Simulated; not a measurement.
**HfNbTe4: a trial structure relaxed**

The task: take a trial cell of HfNbTe4 to zero force and stress.

Computed with an electronic-structure code (DFT PBE, scalar-relativistic, plane waves, PAW, unless a step's input says otherwise).

1 further run of the same task is left out (it didn't finish).

## (1) The structure to begin with

It takes space group F-43m (No. 216, cubic). The conventional cell has a = 8.619 Å, b = 8.619 Å, c = 8.619 Å, α = 90.00°, β = 90.00°, γ = 90.00°. Around Hf (site symmetry -43m) lie 12 Te at 3.57 Å and 4 Nb at 3.73 Å. Around Nb (site symmetry -43m) lie 12 Te at 3.58 Å and 4 Hf at 3.73 Å. Te (site symmetry 3m) has 6 Te at 3.03 to 3.07 Å and 3 Hf at 3.57 Å and 3 Nb at 3.58 Å as nearest neighbours.

As a file:

```
Hf Nb Te
1.0
     0.00000    4.30972    4.30972
     4.30972    0.00000    4.30972
     4.30972    4.30972    0.00000
Hf Nb Te
1 1 4
Direct
  0.00000 0.00000 0.00000
  0.75000 0.75000 0.75000
  0.87761 0.37413 0.37413
  0.37413 0.37413 0.37413
  0.37413 0.87761 0.37413
  0.37413 0.37413 0.87761
```

The cell is invented: species swapped into a database cell of YbCdCu4 (F-43m, No. 216), with Nb on the Yb sites, Hf on the Cd sites and Te on the Cu sites. Lengths come from tabulated atomic sizes and are only a guess.

## (2) A first look at the guess

input.yaml

```yaml
crystal:
  lattice:
    - [0.0, 4.30971967, 4.30971967]
    - [4.30971967, 0.0, 4.30971967]
    - [4.30971967, 4.30971967, 0.0]
  atoms:
    - { symbol: Hf, position: [0.0, 0.0, 0.0] }
    - { symbol: Nb, position: [0.75, 0.75, 0.75] }
    - { symbol: Te, position: [0.87760997, 0.37413001, 0.37413001] }
    - { symbol: Te, position: [0.37413001, 0.37413001, 0.37413001] }
    - { symbol: Te, position: [0.37413001, 0.87760997, 0.37413001] }
    - { symbol: Te, position: [0.37413001, 0.37413001, 0.87760997] }
basis:
  ecutwfc: 420
kpoints:
  mp_grid: { grid: [4, 4, 4] }
hamiltonian:
  xc: pbe
scf:
  occupations: { method: gaussian, width: 0.1 }
  lower_state_search: "off"
output:
  forces: true
  stress: true
  eigenvalues: true
```

Run with:

```
$ dft run input.yaml --threads 1 --pin off --max-ram 2560MiB --backend cpu --events-out ev --progress --plain --runs-dir out
```

Log (excerpt; [...] marks lines left out):

```text
Warning: RAYON_NUM_THREADS=1 ignored (pool sized by the plan → 1); use --threads N
[...]
Pseudopotentials: kind: paw
Pseudopotential: Hf, paw, valence charge 26, recommended cutoff 420 eV (normal), Hf.paw
Pseudopotential: Nb, paw, valence charge 13, recommended cutoff 420 eV (normal), Nb.paw
Pseudopotential: Te, paw, valence charge 16, recommended cutoff 420 eV (normal), Te.paw
Functional definition: PBE
[...]
Crystal: 6 atoms, lattice volume = 160.095 Å³
Basis set: ecut = 420 eV, 3119 PW (Γ), exchange–correlation on 90×90×90 points (8 copies of the dense FFT grid, shifted against one another)
Bands: 62, of which v1, the nominal top of the filled ones, is band 52 counted from 1 (51 counted from 0)
Symmetry: 24 space group operations
Space group: F-43m (ITA 216), of the structure as read, at distance tolerance 5.4e-5 Å
k-points: 8 of 64 (time reversal used)
[...]
SCF iter   1: F=—  HF=-48186.870277 eV  |F-HF|=—  |Δ(HF+E_count)|=         —  Δρ=3.41e-3  dr2=3.46e-2  ethr=1.77e-3  ⟨swp⟩=5.9  Hψ=1797  notcnv=0
[...]
SCF iter   8: F=-48186.871115 eV  HF=-48186.871115 eV  |F-HF|=8.59e-9  |Δ(HF+E_count)|=   5.79e-9  Δρ=1.60e-6  dr2=8.89e-9  ethr=9.71e-11  ⟨swp⟩=4.0  Hψ=1528  notcnv=0
[...]
SCF converged after 8 iterations
Free energy (F): -48186.871115 eV
[...]
E sigma→0 (E₀):  -48186.839674 eV
Entropy (-TS):   -0.062882 eV (-10.480 meV/atom)
Fermi energy:    13.523022 eV
[...]
--- Forces (eV/Å), atoms counted from 1 ---
  atom   1  Hf    -0.00000000     0.00000000     0.00000000
  atom   2  Nb     0.00000000    -0.00000000     0.00000000
  atom   3  Te     0.21336330    -0.21336330    -0.21336330
  atom   4  Te     0.21336330     0.21336330     0.21336330
  atom   5  Te    -0.21336330     0.21336330    -0.21336330
  atom   6  Te    -0.21336330    -0.21336330     0.21336330
[...]
--- Stress (GPa, compression-positive) ---
       -0.400368      -0.000000       0.000000
        0.000000      -0.400368      -0.000000
        0.000000      -0.000000      -0.400368
  P = ⅓ Tr σ = -0.4004 GPa (-4.004 kbar)
--- Band table (eV; the first three rows and the last of 8) ---
[...]
```

Run time: 7.9 s. Hardware: 1 thread of Arm Neoverse V1, shared host; peak memory 0.42 GiB.

Read-out: pressure -0.4 GPa, largest force 0.37 eV/Å, gap on this mesh none (metal). The relaxation goes to the converged mesh at once.

## (3) Spin check on a coarse mesh

Edit input.yaml of step 2 so:

```diff
@@ -7,3 +7,3 @@
     - { symbol: Hf, position: [0.0, 0.0, 0.0] }
-    - { symbol: Nb, position: [0.75, 0.75, 0.75] }
+    - { symbol: Nb, position: [0.75, 0.75, 0.75], spin: 1.0 }
     - { symbol: Te, position: [0.87760997, 0.37413001, 0.37413001] }
@@ -25 +25,4 @@
   eigenvalues: true
+  populations: true
+magnetization:
+  spin_polarized: true
```

Run with:

```
$ dft run input.yaml --threads 1 --pin off --max-ram 2560MiB --backend cpu --events-out ev --progress --plain --runs-dir out
```

Log (excerpt; [...] marks lines left out):

```text
[...]
SCF converged after 22 iterations
Magnetization: 2.1193 μB (52.5596 up, 50.4404 down)
Absolute magnetization: 2.2270 μB (∫|ρ↑−ρ↓|, with the PAW one-centre terms)
Spin contamination: 0.1604 ħ² per cell (⟨S²⟩ above its minimum at these occupations)
Per-site moments (μB) at R_I (Å): [(0.07238219417893123, 1.4731169873628776), (1.5580931199855923, 1.4749822848385954), (0.017475767583943366, 1.2483166247966149), (0.01747576758394357, 1.2483166247966149), (0.017475767583943855, 1.2483166247966149), (0.017475767583943418, 1.2483166247966149)]
Free energy (F): -48186.928536 eV
[...]
E sigma→0 (E₀):  -48186.905897 eV
Entropy (-TS):   -0.045277 eV (-7.546 meV/atom)
Fermi energy:    13.529353 eV
[...]
--- Forces (eV/Å), atoms counted from 1 ---
  atom   1  Hf    -0.00000000     0.00000000    -0.00000000
  atom   2  Nb     0.00000000    -0.00000000     0.00000000
  atom   3  Te     0.13295106    -0.13295106    -0.13295106
  atom   4  Te     0.13295106     0.13295106     0.13295106
  atom   5  Te    -0.13295106     0.13295106    -0.13295106
  atom   6  Te    -0.13295106    -0.13295106     0.13295106
[...]
--- Stress (GPa, compression-positive) ---
        0.239141       0.000000       0.000000
        0.000000       0.239141      -0.000000
        0.000000      -0.000000       0.239141
  P = ⅓ Tr σ = 0.2391 GPa (2.391 kbar)
--- Band table (eV; the first three rows and the last of 16) ---
[...]
--- Löwdin populations: 6 sites ---
  site symbol       q [e]    m [muB]
     0     Hf     25.8278     0.1029
     1     Nb     13.0719     1.8614
     2     Te     15.8450     0.0186
     3     Te     15.8450     0.0186
     4     Te     15.8450     0.0186
     5     Te     15.8450     0.0186
  spilling = 0.006992 (of n_electrons = 103.000000)
```

Run time: 37 s. Hardware: 1 thread of Arm Neoverse V1, shared host; peak memory 0.49 GiB.

By site:

```tsv
atom	moment in the atom's sphere (μB)	Löwdin electrons
Hf1	0.07	25.83
Nb2	1.56	13.07
Te3	0.02	15.85
Te4	0.02	15.85
Te5	0.02	15.85
Te6	0.02	15.85
```

The Löwdin counts miss 0.72 of the 103 electrons, which the atomic orbitals do not span, so they are no charges.

The same cell is solved with trial moments on Nb. The largest site moment that stays is 1.56 μB and the cell's total 2.12 μB. The workflow keeps spin only above 0.25 μB on a site, so spin is kept from here on.

[end of part 1 of 2]
